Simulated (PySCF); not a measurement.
# Ways to converge the SCF of SrMg, part 3 of 4

PySCF 2.14.0; each run moves one setting of the base script, with the edits that it forces.

### 6 Point-group symmetry off

Variant 4 changes point-group symmetry: on → off.

File input.py:

```python
from pyscf import gto, scf, mcscf

mol = gto.M(
    atom='Sr 0 0 0; Mg 0 0 3.065',
    basis='cc-pvdz-dk',
    charge=0,
    spin=0,
    verbose=4,
)
mf = scf.RHF(mol)
mf = mf.sfx2c1e()
mf.kernel()
mc = mcscf.CASCI(mf, 6, 8)
mc.kernel()
mc.analyze()
mf.dip_moment()
print('orbital energies (hartree):', mf.mo_energy[..., max(0, mol.nelec[1]-3):mol.nelec[0]+3].round(4))
```

Run with:

```console
> OMP_NUM_THREADS=1 python input.py
```

Standard output:

```text
[... 7 set-up lines left out, the same as in an earlier log ...]
[INPUT] symmetry False subgroup None
[... 12 set-up lines left out, the same as in an earlier log ...]
******** <class 'pyscf.x2c.sfx2c1e.sfX2C1eRHF'> ********
method = sfX2C1eRHF
[... 18 set-up lines left out, the same as in an earlier log ...]
init E= -3377.35625208498
  HOMO = -0.114602388016148  LUMO = 0.00932679444021846  gap/eV = 3.37228
cycle= 1 E= -3377.1407514073  delta_E= 0.216  |g|= 0.0574  |ddm|= 1.08
  HOMO = -0.161784778792078  LUMO = -0.0009030476133694  gap/eV = 4.37781
cycle= 2 E= -3377.14427828411  delta_E= -0.00353  |g|= 0.024  |ddm|= 0.397
  HOMO = -0.159164891955554  LUMO = 0.0064086290405201  gap/eV = 4.50548
cycle= 3 E= -3377.14463739306  delta_E= -0.000359  |g|= 0.00816  |ddm|= 0.12
  HOMO = -0.157357316179338  LUMO = 0.00853689554022636  gap/eV = 4.51421
cycle= 4 E= -3377.14476896154  delta_E= -0.000132  |g|= 0.002  |ddm|= 0.122
  HOMO = -0.15738428317246  LUMO = 0.00841871660907762  gap/eV = 4.51173
cycle= 5 E= -3377.14477844292  delta_E= -9.48e-06  |g|= 0.000594  |ddm|= 0.0486
  HOMO = -0.157383358871339  LUMO = 0.00838882922969656  gap/eV = 4.51089
cycle= 6 E= -3377.14477968718  delta_E= -1.24e-06  |g|= 0.000216  |ddm|= 0.0149
  HOMO = -0.15738619938187  LUMO = 0.0084034296402753  gap/eV = 4.51137
cycle= 7 E= -3377.14477990541  delta_E= -2.18e-07  |g|= 5.86e-05  |ddm|= 0.00649
  HOMO = -0.157381078502775  LUMO = 0.00841117687723597  gap/eV = 4.51144
cycle= 8 E= -3377.14477991841  delta_E= -1.3e-08  |g|= 9.43e-06  |ddm|= 0.00234
  HOMO = -0.157381593029253  LUMO = 0.00841070699613488  gap/eV = 4.51144
cycle= 9 E= -3377.14477991862  delta_E= -2.09e-10  |g|= 1.25e-06  |ddm|= 0.000416
  HOMO = -0.157381659151275  LUMO = 0.0084105750542242  gap/eV = 4.51144
Extra cycle  E= -3377.14477991862  delta_E= -4.55e-13  |g|= 5.14e-07  |ddm|= 6.16e-05
converged SCF energy = -3377.14477991862

******** <class 'pyscf.mcscf.casci.CASCI'> ********
CAS (4e+4e, 6o), ncore = 21, nvir = 27
natorb = False
canonicalization = True
sorting_mo_energy = False
******** <class 'pyscf.fci.direct_spin1.FCISolver'> ********
max. cycles = 200
conv_tol = 1e-08
davidson only = False
linear dependence = 1e-12
level shift = 0.001
max iter space = 12
nroots = 1
pspace_size = 400
spin = None
Density matrix diagonal elements [1.9999863  1.9999863  1.97886395 1.96919938 0.02598204 0.02598204]
CASCI converged
CASCI E = -3377.15127914910  E(CI) = -13.1234408584955  S^2 = 0.0000000
Natural occ [1.9999868  1.9999868  1.98572086 1.96234246 0.02598154 0.02598154]
Natural orbital (expansion on meta-Lowdin AOs) in CAS space
               #1        #2        #3        #4        #5
0 Sr 1s         -0.00000  -0.00000   0.00002   0.00017   0.00000
0 Sr 2s          0.00000  -0.00000   0.00013   0.00098   0.00000
0 Sr 3s          0.00000  -0.00000   0.00035   0.00185   0.00000
0 Sr 4s         -0.00000   0.00000  -0.00171  -0.00448   0.00000
0 Sr 5s         -0.00000   0.00000  -0.11007   0.97745   0.00000
0 Sr 6s         -0.00000   0.00000  -0.06198  -0.00473  -0.00000
0 Sr 2px        -0.00000   0.00001   0.00000  -0.00000   0.00000
0 Sr 2py         0.00001   0.00000   0.00000   0.00000  -0.00001
0 Sr 2pz        -0.00000   0.00000  -0.00000  -0.00000  -0.00000
0 Sr 3px         0.00038  -0.00147  -0.00000   0.00000  -0.00002
0 Sr 3py        -0.00147  -0.00038  -0.00000  -0.00000   0.00006
0 Sr 3pz         0.00000  -0.00000   0.00003  -0.00001  -0.00000
0 Sr 4px        -0.25041   0.96811  -0.00000  -0.00000  -0.00088
0 Sr 4py         0.96811   0.25041   0.00000   0.00000   0.00313
0 Sr 4pz        -0.00000   0.00000   0.01384   0.00944   0.00000
0 Sr 5px         0.00085  -0.00329  -0.00000  -0.00000  -0.17891
0 Sr 5py        -0.00329  -0.00085   0.00000  -0.00000   0.63862
0 Sr 5pz        -0.00000   0.00000   0.05468   0.00921   0.00000
0 Sr 6px        -0.00075   0.00288  -0.00000  -0.00000  -0.05187
0 Sr 6py         0.00288   0.00075  -0.00000   0.00000   0.18516
0 Sr 6pz        -0.00000   0.00000  -0.01348  -0.06594  -0.00000
0 Sr 3dxy        0.00000   0.00000   0.00000  -0.00000   0.00000
0 Sr 3dyz        0.00008   0.00002  -0.00000  -0.00000   0.00017
0 Sr 3dz^2       0.00000   0.00000   0.00025  -0.00002   0.00000
0 Sr 3dxz       -0.00002   0.00008  -0.00000  -0.00000  -0.00005
0 Sr 3dx2-y2    -0.00000   0.00000  -0.00000  -0.00000  -0.00000
0 Sr 4dxy       -0.00000  -0.00000  -0.00000  -0.00000  -0.00000
0 Sr 4dyz       -0.00466  -0.00120   0.00000  -0.00000   0.08962
0 Sr 4dz^2       0.00000  -0.00000   0.07451   0.04348   0.00000
0 Sr 4dxz        0.00120  -0.00466   0.00000  -0.00000  -0.02511
0 Sr 4dx2-y2    -0.00000  -0.00000   0.00000   0.00000   0.00000
0 Sr 5dxy        0.00000   0.00000  -0.00000  -0.00000   0.00000
0 Sr 5dyz       -0.00109  -0.00028   0.00000  -0.00000   0.26616
0 Sr 5dz^2       0.00000  -0.00000   0.04195   0.00418  -0.00000
0 Sr 5dxz        0.00028  -0.00109   0.00000  -0.00000  -0.07457
0 Sr 5dx2-y2    -0.00000   0.00000   0.00000  -0.00000   0.00000
1 Mg 1s         -0.00000   0.00000   0.00014   0.00005  -0.00000
1 Mg 2s         -0.00000   0.00000   0.00109  -0.00033  -0.00000
1 Mg 3s         -0.00000  -0.00000   0.98414   0.10328  -0.00000
1 Mg 4s          0.00000   0.00000   0.03713  -0.10168  -0.00000
1 Mg 2px        -0.00011   0.00044   0.00000   0.00000   0.00029
1 Mg 2py         0.00044   0.00011  -0.00000  -0.00000  -0.00102
1 Mg 2pz        -0.00000  -0.00000   0.00092   0.00117  -0.00000
1 Mg 3px         0.00024  -0.00094  -0.00000   0.00000  -0.16743
1 Mg 3py        -0.00094  -0.00024   0.00000  -0.00000   0.59764
1 Mg 3pz        -0.00000   0.00000  -0.02702  -0.12900  -0.00000
1 Mg 4px         0.00013  -0.00049  -0.00000  -0.00000  -0.05862
1 Mg 4py        -0.00049  -0.00013   0.00000  -0.00000   0.20923
1 Mg 4pz         0.00000  -0.00000   0.03919   0.02075  -0.00000
1 Mg 3dxy        0.00000   0.00000   0.00000  -0.00000  -0.00000
1 Mg 3dyz        0.00121   0.00031  -0.00000   0.00000  -0.07260
1 Mg 3dz^2       0.00000  -0.00000   0.03452   0.00512  -0.00000
1 Mg 3dxz       -0.00031   0.00121  -0.00000   0.00000   0.02034
1 Mg 3dx2-y2     0.00000   0.00000   0.00000   0.00000   0.00000
               #6
0 Sr 1s          0.00000
0 Sr 2s          0.00000
0 Sr 3s          0.00000
0 Sr 4s         -0.00000
0 Sr 5s          0.00000
0 Sr 6s          0.00000
0 Sr 2px        -0.00001
0 Sr 2py        -0.00000
0 Sr 2pz         0.00000
0 Sr 3px         0.00006
0 Sr 3py         0.00002
0 Sr 3pz        -0.00000
0 Sr 4px         0.00313
0 Sr 4py         0.00088
0 Sr 4pz         0.00000
0 Sr 5px         0.63862
0 Sr 5py         0.17891
0 Sr 5pz        -0.00000
0 Sr 6px         0.18516
0 Sr 6py         0.05187
0 Sr 6pz         0.00000
0 Sr 3dxy       -0.00000
0 Sr 3dyz        0.00005
0 Sr 3dz^2       0.00000
0 Sr 3dxz        0.00017
0 Sr 3dx2-y2     0.00000
0 Sr 4dxy        0.00000
0 Sr 4dyz        0.02511
0 Sr 4dz^2      -0.00000
0 Sr 4dxz        0.08962
0 Sr 4dx2-y2     0.00000
0 Sr 5dxy       -0.00000
0 Sr 5dyz        0.07457
0 Sr 5dz^2      -0.00000
0 Sr 5dxz        0.26616
0 Sr 5dx2-y2    -0.00000
1 Mg 1s          0.00000
1 Mg 2s          0.00000
1 Mg 3s          0.00000
1 Mg 4s          0.00000
1 Mg 2px        -0.00102
1 Mg 2py        -0.00029
1 Mg 2pz         0.00000
1 Mg 3px         0.59764
1 Mg 3py         0.16743
1 Mg 3pz         0.00000
1 Mg 4px         0.20923
1 Mg 4py         0.05862
1 Mg 4pz         0.00000
1 Mg 3dxy       -0.00000
1 Mg 3dyz       -0.02034
1 Mg 3dz^2       0.00000
1 Mg 3dxz       -0.07260
1 Mg 3dx2-y2     0.00000
<mo_coeff-mcscf|mo_coeff-hf>  1      1        1.00000000
<mo_coeff-mcscf|mo_coeff-hf>  2      2        1.00000000
<mo_coeff-mcscf|mo_coeff-hf>  3      3        0.99997612
<mo_coeff-mcscf|mo_coeff-hf>  4      4        0.99997612
<mo_coeff-mcscf|mo_coeff-hf>  5      5        1.00000000
<mo_coeff-mcscf|mo_coeff-hf>  6      6        1.00000000
<mo_coeff-mcscf|mo_coeff-hf>  7      7        1.00000000
<mo_coeff-mcscf|mo_coeff-hf>  8      8        0.99999683
<mo_coeff-mcscf|mo_coeff-hf>  9      9        0.99999683
<mo_coeff-mcscf|mo_coeff-hf>  10     10       1.00000000
<mo_coeff-mcscf|mo_coeff-hf>  11     11       0.99999929
<mo_coeff-mcscf|mo_coeff-hf>  12     12       0.99999929
<mo_coeff-mcscf|mo_coeff-hf>  13     13       0.99999618
<mo_coeff-mcscf|mo_coeff-hf>  14     14       0.99999618
<mo_coeff-mcscf|mo_coeff-hf>  15     15       1.00000000
<mo_coeff-mcscf|mo_coeff-hf>  16     16       1.00000000
<mo_coeff-mcscf|mo_coeff-hf>  17     17       1.00000000
<mo_coeff-mcscf|mo_coeff-hf>  18     18       0.99999997
<mo_coeff-mcscf|mo_coeff-hf>  19     19       0.99999997
<mo_coeff-mcscf|mo_coeff-hf>  20     20       0.99999996
<mo_coeff-mcscf|mo_coeff-hf>  21     21       0.99999996
<mo_coeff-mcscf|mo_coeff-hf>  22     22       1.00000000
<mo_coeff-mcscf|mo_coeff-hf>  23     23       1.00000000
<mo_coeff-mcscf|mo_coeff-hf>  24     24       1.00000000
<mo_coeff-mcscf|mo_coeff-hf>  25     25       1.00000000
<mo_coeff-mcscf|mo_coeff-hf>  26     26       1.00000000
<mo_coeff-mcscf|mo_coeff-hf>  27     27       1.00000000
<mo_coeff-mcscf|mo_coeff-hf>  28     28       0.99997313
<mo_coeff-mcscf|mo_coeff-hf>  29     29       0.99993648
<mo_coeff-mcscf|mo_coeff-hf>  30     30       0.99993648
<mo_coeff-mcscf|mo_coeff-hf>  31     31       0.99988819
<mo_coeff-mcscf|mo_coeff-hf>  32     32       0.99997820
<mo_coeff-mcscf|mo_coeff-hf>  33     33       0.99997820
<mo_coeff-mcscf|mo_coeff-hf>  34     34       0.99990768
<mo_coeff-mcscf|mo_coeff-hf>  35     35       0.99992136
<mo_coeff-mcscf|mo_coeff-hf>  36     36       0.99992136
<mo_coeff-mcscf|mo_coeff-hf>  37     37       0.99996563
<mo_coeff-mcscf|mo_coeff-hf>  38     38       0.99989264
<mo_coeff-mcscf|mo_coeff-hf>  39     39       0.99992406
<mo_coeff-mcscf|mo_coeff-hf>  40     40       0.99992406
<mo_coeff-mcscf|mo_coeff-hf>  41     41       0.99997169
<mo_coeff-mcscf|mo_coeff-hf>  42     42       0.99997169
<mo_coeff-mcscf|mo_coeff-hf>  43     43       0.99991567
<mo_coeff-mcscf|mo_coeff-hf>  44     44       0.99994115
<mo_coeff-mcscf|mo_coeff-hf>  45     45       0.99994115
<mo_coeff-mcscf|mo_coeff-hf>  46     46       0.99925257
<mo_coeff-mcscf|mo_coeff-hf>  47     47       0.99925257
<mo_coeff-mcscf|mo_coeff-hf>  48     48       0.99999664
<mo_coeff-mcscf|mo_coeff-hf>  49     49       0.99999259
<mo_coeff-mcscf|mo_coeff-hf>  50     50       0.99999995
<mo_coeff-mcscf|mo_coeff-hf>  51     51       0.99999995
<mo_coeff-mcscf|mo_coeff-hf>  52     52       0.99999605
<mo_coeff-mcscf|mo_coeff-hf>  53     53       0.99999605
<mo_coeff-mcscf|mo_coeff-hf>  54     54       0.99999588
** Largest CI components **
  [alpha occ-orbitals] [beta occ-orbitals]            CI coefficient
  [0 1 2 3]            [0 1 2 3]                       0.987036169976
 ** Mulliken pop on meta-lowdin orthogonal AOs  **
 ** Mulliken pop  **
pop of  0 Sr 1s           2.00000
pop of  0 Sr 2s           2.00000
pop of  0 Sr 3s           2.00000
pop of  0 Sr 4s           1.99999
pop of  0 Sr 5s           1.89904
pop of  0 Sr 6s           0.00770
pop of  0 Sr 2px          2.00000
pop of  0 Sr 2py          2.00000
pop of  0 Sr 2pz          2.00000
pop of  0 Sr 3px          2.00000
pop of  0 Sr 3py          2.00000
pop of  0 Sr 3pz          2.00000
pop of  0 Sr 4px          1.99989
pop of  0 Sr 4py          1.99989
pop of  0 Sr 4pz          1.99967
pop of  0 Sr 5px          0.01145
pop of  0 Sr 5py          0.01145
pop of  0 Sr 5pz          0.00614
pop of  0 Sr 6px          0.00098
pop of  0 Sr 6py          0.00098
pop of  0 Sr 6pz          0.00895
pop of  0 Sr 3dxy         2.00000
pop of  0 Sr 3dyz         2.00000
pop of  0 Sr 3dz^2        2.00000
pop of  0 Sr 3dxz         2.00000
pop of  0 Sr 3dx2-y2      2.00000
pop of  0 Sr 4dxy         0.00000
pop of  0 Sr 4dyz         0.00027
pop of  0 Sr 4dz^2        0.01484
pop of  0 Sr 4dxz         0.00027
pop of  0 Sr 4dx2-y2      0.00000
pop of  0 Sr 5dxy         0.00000
pop of  0 Sr 5dyz         0.00199
pop of  0 Sr 5dz^2        0.00354
pop of  0 Sr 5dxz         0.00199
pop of  0 Sr 5dx2-y2      0.00000
pop of  1 Mg 1s           2.00000
pop of  1 Mg 2s           1.99999
pop of  1 Mg 3s           1.94451
pop of  1 Mg 4s           0.02304
pop of  1 Mg 2px          1.99999
pop of  1 Mg 2py          1.99999
pop of  1 Mg 2pz          1.99998
pop of  1 Mg 3px          0.01002
pop of  1 Mg 3py          0.01002
pop of  1 Mg 3pz          0.03418
pop of  1 Mg 4px          0.00123
pop of  1 Mg 4py          0.00123
pop of  1 Mg 4pz          0.00396
pop of  1 Mg 3dxy         0.00000
pop of  1 Mg 3dyz         0.00015
pop of  1 Mg 3dz^2        0.00252
pop of  1 Mg 3dxz         0.00015
pop of  1 Mg 3dx2-y2      0.00000
 ** Mulliken atomic charges  **
charge of    0Sr =      0.03097
charge of    1Mg =     -0.03097
Mulliken spin population analysis on meta-Lowdin AOs:
 ** Mulliken pop on meta-lowdin orthogonal AOs  **
 ** Mulliken pop  **
pop of  0 Sr 1s          -0.00000
pop of  0 Sr 2s          -0.00000
pop of  0 Sr 3s          -0.00000
pop of  0 Sr 4s          -0.00000
pop of  0 Sr 5s          -0.00000
pop of  0 Sr 6s          -0.00000
pop of  0 Sr 2px         -0.00000
pop of  0 Sr 2py         -0.00000
pop of  0 Sr 2pz         -0.00000
pop of  0 Sr 3px         -0.00000
pop of  0 Sr 3py          0.00000
pop of  0 Sr 3pz         -0.00000
pop of  0 Sr 4px         -0.00000
pop of  0 Sr 4py         -0.00000
pop of  0 Sr 4pz         -0.00000
pop of  0 Sr 5px         -0.00000
pop of  0 Sr 5py         -0.00000
pop of  0 Sr 5pz         -0.00000
pop of  0 Sr 6px          0.00000
pop of  0 Sr 6py          0.00000
pop of  0 Sr 6pz         -0.00000
pop of  0 Sr 3dxy         0.00000
pop of  0 Sr 3dyz         0.00000
pop of  0 Sr 3dz^2       -0.00000
pop of  0 Sr 3dxz         0.00000
pop of  0 Sr 3dx2-y2      0.00000
pop of  0 Sr 4dxy        -0.00000
pop of  0 Sr 4dyz        -0.00000
pop of  0 Sr 4dz^2       -0.00000
pop of  0 Sr 4dxz        -0.00000
pop of  0 Sr 4dx2-y2      0.00000
pop of  0 Sr 5dxy         0.00000
pop of  0 Sr 5dyz        -0.00000
pop of  0 Sr 5dz^2       -0.00000
pop of  0 Sr 5dxz        -0.00000
pop of  0 Sr 5dx2-y2     -0.00000
pop of  1 Mg 1s          -0.00000
pop of  1 Mg 2s          -0.00000
pop of  1 Mg 3s           0.00000
pop of  1 Mg 4s          -0.00000
pop of  1 Mg 2px          0.00000
pop of  1 Mg 2py          0.00000
pop of  1 Mg 2pz         -0.00000
pop of  1 Mg 3px         -0.00000
pop of  1 Mg 3py         -0.00000
pop of  1 Mg 3pz         -0.00000
pop of  1 Mg 4px         -0.00000
pop of  1 Mg 4py         -0.00000
pop of  1 Mg 4pz         -0.00000
pop of  1 Mg 3dxy         0.00000
pop of  1 Mg 3dyz        -0.00000
pop of  1 Mg 3dz^2        0.00000
pop of  1 Mg 3dxz        -0.00000
pop of  1 Mg 3dx2-y2      0.00000
 ** Mulliken atomic charges  **
charge of    0Sr =     38.00000
charge of    1Mg =     12.00000
spop of 0 Sr 1s        -0.00000
spop of 0 Sr 2s        -0.00000
spop of 0 Sr 3s        -0.00000
spop of 0 Sr 4s        -0.00000
spop of 0 Sr 5s        -0.00000
spop of 0 Sr 6s        -0.00000
spop of 0 Sr 2px       -0.00000
spop of 0 Sr 2py       -0.00000
spop of 0 Sr 2pz       -0.00000
spop of 0 Sr 3px       -0.00000
spop of 0 Sr 3py        0.00000
spop of 0 Sr 3pz       -0.00000
spop of 0 Sr 4px       -0.00000
spop of 0 Sr 4py       -0.00000
spop of 0 Sr 4pz       -0.00000
spop of 0 Sr 5px       -0.00000
spop of 0 Sr 5py       -0.00000
spop of 0 Sr 5pz       -0.00000
spop of 0 Sr 6px        0.00000
spop of 0 Sr 6py        0.00000
spop of 0 Sr 6pz       -0.00000
spop of 0 Sr 3dxy       0.00000
spop of 0 Sr 3dyz       0.00000
spop of 0 Sr 3dz^2     -0.00000
spop of 0 Sr 3dxz       0.00000
spop of 0 Sr 3dx2-y2    0.00000
spop of 0 Sr 4dxy      -0.00000
spop of 0 Sr 4dyz      -0.00000
spop of 0 Sr 4dz^2     -0.00000
spop of 0 Sr 4dxz      -0.00000
spop of 0 Sr 4dx2-y2    0.00000
spop of 0 Sr 5dxy       0.00000
spop of 0 Sr 5dyz      -0.00000
spop of 0 Sr 5dz^2     -0.00000
spop of 0 Sr 5dxz      -0.00000
spop of 0 Sr 5dx2-y2   -0.00000
spop of 1 Mg 1s        -0.00000
spop of 1 Mg 2s        -0.00000
spop of 1 Mg 3s         0.00000
spop of 1 Mg 4s        -0.00000
spop of 1 Mg 2px        0.00000
spop of 1 Mg 2py        0.00000
spop of 1 Mg 2pz       -0.00000
spop of 1 Mg 3px       -0.00000
spop of 1 Mg 3py       -0.00000
spop of 1 Mg 3pz       -0.00000
spop of 1 Mg 4px       -0.00000
spop of 1 Mg 4py       -0.00000
spop of 1 Mg 4pz       -0.00000
spop of 1 Mg 3dxy       0.00000
spop of 1 Mg 3dyz      -0.00000
spop of 1 Mg 3dz^2      0.00000
spop of 1 Mg 3dxz      -0.00000
spop of 1 Mg 3dx2-y2    0.00000
Mulliken atomic spins:
spin of  0Sr =      0.00000
spin of  1Mg =      0.00000
Dipole moment(X, Y, Z, Debye):  0.00000,  0.00000,  1.79550
orbital energies (hartree): [-1.0908 -0.3032 -0.1574  0.0084  0.0084  0.0235]
```

It took 2 s on 1 thread of Intel Xeon Platinum 8488C, shared host.

This run: E(SCF) = -3377.144780 Eh (no change), 9 cycles, E(CAS) − E(SCF) = -0.00650 Eh, μ = 1.80 D (of the SCF density).

Natural occupations of the active orbitals: 2.00, 2.00, 1.99, 1.96, 0.03, 0.03. All lie within 0.1 of a whole number.

### 7 Smearing width 0.05 hartree

Variant 5 changes smearing width: none → 0.05 hartree; step after the SCF: casci → none.

File input.py:

```python
from pyscf import gto, scf

mol = gto.M(
    atom='Sr 0 0 0; Mg 0 0 3.065',
    basis='cc-pvdz-dk',
    charge=0,
    spin=0,
    symmetry=True,
    verbose=4,
)
mf = scf.RHF(mol)
mf = mf.sfx2c1e()
mf = scf.addons.smearing_(mf, sigma=0.05, method='fermi')
mf.kernel()
mf.dip_moment()
print('orbital energies (hartree):', mf.mo_energy[..., max(0, mol.nelec[1]-3):mol.nelec[0]+3].round(4))
```

Run with:

```console
> OMP_NUM_THREADS=1 python input.py
```

Standard output:

```text
[... 52 set-up lines left out, the same as in an earlier log ...]
init E= -3377.35625208498
    sigma = 0.05  Optimized mu = -0.106160827446  entropy = 5.35536550746
    Total E(T) = -3376.97423820861  Free energy = -3377.24200648398  E0 = -3377.1081223463
cycle= 1 E= -3376.97423820861  delta_E= 0.382  |g|= 0.0642  |ddm|=  4.3
    sigma = 0.05  Optimized mu = -0.120039767956  entropy = 5.9313695143
    Total E(T) = -3376.95650011152  Free energy = -3377.25306858724  E0 = -3377.10478434938
cycle= 2 E= -3376.95650011152  delta_E= 0.0177  |g|= 0.0435  |ddm|= 0.769
    sigma = 0.05  Optimized mu = -0.113608866227  entropy = 6.19031620077
    Total E(T) = -3376.94598774881  Free energy = -3377.25550355884  E0 = -3377.10074565383
cycle= 3 E= -3376.94598774881  delta_E= 0.0105  |g|= 0.0144  |ddm|= 0.477
    sigma = 0.05  Optimized mu = -0.110922380899  entropy = 6.39383415659
    Total E(T) = -3376.93701134576  Free energy = -3377.25670305359  E0 = -3377.09685719967
cycle= 4 E= -3376.93701134576  delta_E= 0.00898  |g|= 0.0108  |ddm|= 0.388
    sigma = 0.05  Optimized mu = -0.111330909381  entropy = 6.4677310811
    Total E(T) = -3376.93346670927  Free energy = -3377.25685326332  E0 = -3377.0951599863
cycle= 5 E= -3376.93346670927  delta_E= 0.00354  |g|= 0.00245  |ddm|= 0.062
    sigma = 0.05  Optimized mu = -0.110809501488  entropy = 6.4865028024
    Total E(T) = -3376.93253941063  Free energy = -3377.25686455075  E0 = -3377.09470198069
cycle= 6 E= -3376.93253941063  delta_E= 0.000927  |g|= 0.000408  |ddm|= 0.0446
    sigma = 0.05  Optimized mu = -0.110713835347  entropy = 6.49405864837
    Total E(T) = -3376.93216257849  Free energy = -3377.2568655109  E0 = -3377.09451404469
cycle= 7 E= -3376.93216257849  delta_E= 0.000377  |g|= 8.3e-05  |ddm|= 0.00825
    sigma = 0.05  Optimized mu = -0.110714981749  entropy = 6.49552328637
    Total E(T) = -3376.93208939414  Free energy = -3377.25686555846  E0 = -3377.0944774763
cycle= 8 E= -3376.93208939414  delta_E= 7.32e-05  |g|= 5.06e-05  |ddm|= 0.00113
    sigma = 0.05  Optimized mu = -0.110708241083  entropy = 6.49612277745
    Total E(T) = -3376.93205942488  Free energy = -3377.25686556375  E0 = -3377.09446249432
cycle= 9 E= -3376.93205942488  delta_E= 3e-05  |g|= 3.61e-06  |ddm|= 0.0006
    sigma = 0.05  Optimized mu = -0.110708283321  entropy = 6.49615412326
    Total E(T) = -3376.93205785763  Free energy = -3377.2568655638  E0 = -3377.09446171071
cycle= 10 E= -3376.93205785763  delta_E= 1.57e-06  |g|= 1.72e-06  |ddm|= 4.66e-05
    sigma = 0.05  Optimized mu = -0.110708298976  entropy = 6.49615787978
    Total E(T) = -3376.93205766981  Free energy = -3377.25686556379  E0 = -3377.0944616168
cycle= 11 E= -3376.93205766981  delta_E= 1.88e-07  |g|= 2.03e-07  |ddm|= 1.18e-05
    sigma = 0.05  Optimized mu = -0.110708325685  entropy = 6.49615372217
    Total E(T) = -3376.93205787769  Free energy = -3377.2568655638  E0 = -3377.09446172075
cycle= 12 E= -3376.93205787769  delta_E= -2.08e-07  |g|= 1.13e-07  |ddm|= 5.65e-06
    sigma = 0.05  Optimized mu = -0.110708327664  entropy = 6.49615356921
    Total E(T) = -3376.93205788534  Free energy = -3377.2568655638  E0 = -3377.09446172457
cycle= 13 E= -3376.93205788534  delta_E= -7.65e-09  |g|= 5.79e-08  |ddm|= 6.23e-07
    sigma = 0.05  Optimized mu = -0.110708329831  entropy = 6.49615344208
    Total E(T) = -3376.93205789169  Free energy = -3377.2568655638  E0 = -3377.09446172775
cycle= 14 E= -3376.93205789169  delta_E= -6.36e-09  |g|= 3.26e-08  |ddm|= 3.76e-07
    sigma = 0.05  Optimized mu = -0.110708330481  entropy = 6.49615338145
    Total E(T) = -3376.93205789472  Free energy = -3377.2568655638  E0 = -3377.09446172926
cycle= 15 E= -3376.93205789472  delta_E= -3.03e-09  |g|= 2.52e-08  |ddm|= 1.62e-07
    sigma = 0.05  Optimized mu = -0.110708329921  entropy = 6.49615341021
    Total E(T) = -3376.93205789329  Free energy = -3377.2568655638  E0 = -3377.09446172854
cycle= 16 E= -3376.93205789329  delta_E= 1.44e-09  |g|= 1.81e-08  |ddm|= 8.96e-08
    sigma = 0.05  Optimized mu = -0.110708331971  entropy = 6.49615317863
    Total E(T) = -3376.93205790486  Free energy = -3377.25686556379  E0 = -3377.09446173433
cycle= 17 E= -3376.93205790486  delta_E= -1.16e-08  |g|= 6.41e-09  |ddm|= 3.79e-07
    sigma = 0.05  Optimized mu = -0.110708331903  entropy = 6.49615318982
    Total E(T) = -3376.93205790431  Free energy = -3377.2568655638  E0 = -3377.09446173405
cycle= 18 E= -3376.93205790431  delta_E= 5.53e-10  |g|= 7.2e-09  |ddm|= 6.59e-08
    sigma = 0.05  Optimized mu = -0.110708332464  entropy = 6.49615315109
    Total E(T) = -3376.93205790624  Free energy = -3377.2568655638  E0 = -3377.09446173502
Extra cycle  E= -3376.93205790624  delta_E= -1.93e-09  |g|= 5.35e-09  |ddm|= 1.2e-07
converged SCF energy = -3376.93205790624
Dipole moment(X, Y, Z, Debye): -0.00000,  0.00000,  0.36285
orbital energies (hartree): [-1.13   -0.3014 -0.0819 -0.0152 -0.0152  0.0105]
```

It took 1.8 s on 1 thread of Intel Xeon Platinum 8488C, shared host.

Outcome: E(SCF) = -3376.932058 Eh (+5.7885 eV from the base), μ = 0.36 D.

The energy is that at the smeared occupations, without the entropy term.

(Part 3 of 4 ends here.)
